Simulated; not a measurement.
**C₃H₇FSi: geometry optimisation**

The task: find the minimum of C₃H₇FSi nearest to the start.

Method: RKS PBE0-D4/def2-SVP; program: unnamed code.

## Step 1: The starting structure

SMILES `FC1C[SiH2]C1`, 12 atoms, charge 0, spin multiplicity 1.

Atoms are counted from 1 here; the program's logs count them from 0.

Bond lengths: F1–C2 1.399 Å, C2–C3 1.551 Å, C2–C5 1.551 Å, C2–H6 1.115 Å, C3–Si4 1.917 Å, C3–H7 1.107 Å, C3–H8 1.110 Å, Si4–C5 1.917 Å, Si4–H9 1.503 Å, Si4–H10 1.507 Å, C5–H11 1.107 Å, C5–H12 1.110 Å. Angles: F1–C2–C3 108.2°, F1–C2–C5 108.2°, F1–C2–H6 107.1°, C3–C2–C5 101.1°, C3–C2–H6 115.9°, C5–C2–H6 115.9°, C2–C3–Si4 87.1°, C2–C3–H7 113.8°, C2–C3–H8 111.3°, Si4–C3–H7 123.1°, Si4–C3–H8 110.9°, H7–C3–H8 108.9°, C3–Si4–C5 77.4°, C3–Si4–H9 116.1°, C3–Si4–H10 118.1°, C5–Si4–H9 116.0°, C5–Si4–H10 118.1°, H9–Si4–H10 108.7° and more.

Geometry (Å):

```mol
C3H7FSi
  3D, bonds by distance, orders not assigned

 12 12  0  0  0  0  0  0  0  0999 V2000
   -1.7047    0.0974    1.0523 F   0  0
   -0.8072   -0.6466    0.2791 C   0  0
    0.5975   -0.5351    0.9263 C   0  0
    0.8888    0.9875   -0.2008 Si  0  0
   -0.5814    0.1058   -1.0582 C   0  0
   -1.2242   -1.6769    0.1941 H   0  0
    0.5771   -0.4746    2.0312 H   0  0
    1.2488   -1.3815    0.6242 H   0  0
    0.5890    2.3278    0.4087 H   0  0
    2.1955    1.0782   -0.9461 H   0  0
   -1.4769    0.6443   -1.4232 H   0  0
   -0.2251   -0.5814   -1.8533 H   0  0
  1  2  8  0
  2  3  8  0
  2  5  8  0
  2  6  8  0
  3  4  8  0
  3  7  8  0
  3  8  8  0
  4  5  8  0
  4  9  8  0
  4 10  8  0
  5 11  8  0
  5 12  8  0
M  END
```

## Step 2: Relaxation

Contents of input.yaml:

```yaml
crystal:
  periodic: [false, false, false]
  atoms:
    - { symbol: F, position_ang: [-1.704717, 0.097358, 1.052289] }
    - { symbol: C, position_ang: [-0.807175, -0.646619, 0.279051] }
    - { symbol: C, position_ang: [0.597534, -0.535136, 0.926275] }
    - { symbol: Si, position_ang: [0.888815, 0.987543, -0.200822] }
    - { symbol: C, position_ang: [-0.58144, 0.105824, -1.058202] }
    - { symbol: H, position_ang: [-1.224197, -1.676941, 0.194116] }
    - { symbol: H, position_ang: [0.57714, -0.474633, 2.031244] }
    - { symbol: H, position_ang: [1.248822, -1.381486, 0.624214] }
    - { symbol: H, position_ang: [0.589027, 2.327781, 0.408669] }
    - { symbol: H, position_ang: [2.195452, 1.07817, -0.946149] }
    - { symbol: H, position_ang: [-1.476942, 0.64426, -1.423238] }
    - { symbol: H, position_ang: [-0.225119, -0.581419, -1.853347] }
basis:
  gaussian: { orbitals: def2-SVP }
hamiltonian:
  xc: pbe0
  dispersion: d4
output:
  forces: true
relax:
  f_tol: 0.003
  max_steps: 120
```

The run is started by

```sh
> dft run input.yaml --threads 1 --pin off --max-ram 2560MiB --backend cpu --events-out ev --progress --plain --runs-dir out
```

The log of the run (excerpt; [...] marks lines left out):

```text
Warning: RAYON_NUM_THREADS=1 ignored (pool sized by the plan → 1); use --threads N
[...]
Functional definition: PBE0
[...]
1190 factors; integrals over basis functions are off by at most 3.8e-4 eV
[...]
mean field -13802.33103790 eV, -507.2263100868 hartree, gradient 3.2e-5 eV, S^2 0.000000; 0 other end points of the search recorded, 0 dependent functions left out
[...]
reference -13802.33106413 eV, -507.2263110509 hartree; 24, 24 occupied and 85, 85 virtual orbitals, 1190 factors
relax step   1: F+E_penalty+E_count = -13802.53888720 eV  Δ(F+E_penalty+E_count) = +0.000e0 eV  max|allowed force component| = 4.104e-1 eV/Å  Δτ_max = 0.0000 Å  (25 SCF iters, accepted)
[...]
relax step   6: F+E_penalty+E_count = -13802.55959357 eV  Δ(F+E_penalty+E_count) = -5.084e-5 eV  max|allowed force component| = 3.443e-3 eV/Å  Δτ_max = 0.0060 Å  (22 SCF iters, accepted)
[...]
relax step   7: F+E_penalty+E_count = -13802.55960056 eV  Δ(F+E_penalty+E_count) = -6.987e-6 eV  max|allowed force component| = 2.740e-3 eV/Å  Δτ_max = 0.0039 Å  (22 SCF iters, accepted)
1190 factors; integrals over basis functions are off by at most 3.7e-4 eV
[...]
mean field -13802.35080559 eV, -507.2270365361 hartree, gradient 1.1e-5 eV, S^2 0.000000; 1 other end points of the search recorded, 0 dependent functions left out
[...]
reference -13802.35083164 eV, -507.2270374932 hartree; 24, 24 occupied and 85, 85 virtual orbitals, 1190 factors
Total energy: -13802.55962661 eV, -507.2347105668 hartree
Atom 0 at    -1.679142     0.118169     1.044520 Å, force     0.000323    -0.000081    -0.000177 eV/Å
Atom 1 at    -0.804684    -0.633827     0.281523 Å, force     0.001438    -0.000657    -0.001133 eV/Å
Atom 2 at     0.595108    -0.535082     0.915804 Å, force    -0.000897     0.000081     0.001393 eV/Å
Atom 3 at     0.880496     0.982070    -0.197675 Å, force    -0.000607    -0.002740    -0.000687 eV/Å
Atom 4 at    -0.574615     0.101246    -1.051966 Å, force    -0.001411     0.000208     0.000130 eV/Å
Atom 5 at    -1.231775    -1.650228     0.206718 Å, force    -0.000530     0.000456     0.000490 eV/Å
Atom 6 at     0.587058    -0.487286     2.013297 Å, force    -0.000360    -0.000560     0.000050 eV/Å
Atom 7 at     1.230978    -1.376615     0.597216 Å, force     0.000221     0.000849    -0.000022 eV/Å
Atom 8 at     0.566101     2.304295     0.416895 Å, force     0.001777    -0.000040    -0.001163 eV/Å
Atom 9 at     2.177747     1.088402    -0.934576 Å, force     0.000159     0.002076     0.000772 eV/Å
Atom 10 at    -1.461110     0.626824    -1.432407 Å, force    -0.000420    -0.000548     0.000198 eV/Å
Atom 11 at    -0.208961    -0.593266    -1.825250 Å, force     0.000306     0.000958     0.000150 eV/Å
Dipole moment:     0.209946    -0.215910    -0.194607 e Å
```

It took 37 s on 1 thread of Arm Neoverse V2, shared host; peak memory 0.24 GiB.

Relaxation path:

```
step  energy from step 1 (eV)  largest force component (eV/Å)
   1                   0.0000                          0.4104
   2                  -0.0179                          0.1708
   3                  -0.0204                          0.0318
   4                  -0.0206                          0.0080
   5                  -0.0207                          0.0095
   6                  -0.0207                          0.0034
   7                  -0.0207                          0.0027
```

Bond lengths before and after, largest changes first:

```
   bond  before (Å)  after (Å)  change (Å)
  F1–C2       1.399      1.383      -0.016
 Si4–C5       1.917      1.903      -0.013
 C3–Si4       1.917      1.903      -0.013
Si4–H10       1.507      1.496      -0.011
  C2–C5       1.551      1.540      -0.011
 Si4–H9       1.503      1.492      -0.011
  C2–C3       1.551      1.540      -0.011
  C2–H6       1.115      1.105      -0.010
```

## Step 3: Summary of results

| quantity | value |
| --- | --- |
| energy gained | 0.0207 eV |
| root mean square move | 0.025 Å |
| dipole moment | 1.72 D |

**Reading.** Bond lengths: F1–C2 1.383 Å, C2–C3 1.540 Å, C2–C5 1.540 Å, C2–H6 1.105 Å, C3–Si4 1.903 Å, C3–H7 1.099 Å, C3–H8 1.102 Å, Si4–C5 1.903 Å, Si4–H9 1.492 Å, Si4–H10 1.496 Å, C5–H11 1.099 Å, C5–H12 1.102 Å. Angles: F1–C2–C3 108.2°, F1–C2–C5 108.2°, F1–C2–H6 107.0°, C3–C2–C5 101.0°, C3–C2–H6 116.0°, C5–C2–H6 116.0°, C2–C3–Si4 86.9°, C2–C3–H7 114.1°, C2–C3–H8 110.9°, Si4–C3–H7 123.4°, Si4–C3–H8 110.7°, H7–C3–H8 109.0°, C3–Si4–C5 77.2°, C3–Si4–H9 115.7°, C3–Si4–H10 118.4°, C5–Si4–H9 115.7°, C5–Si4–H10 118.3°, H9–Si4–H10 108.8° and more. No frequencies were computed here.
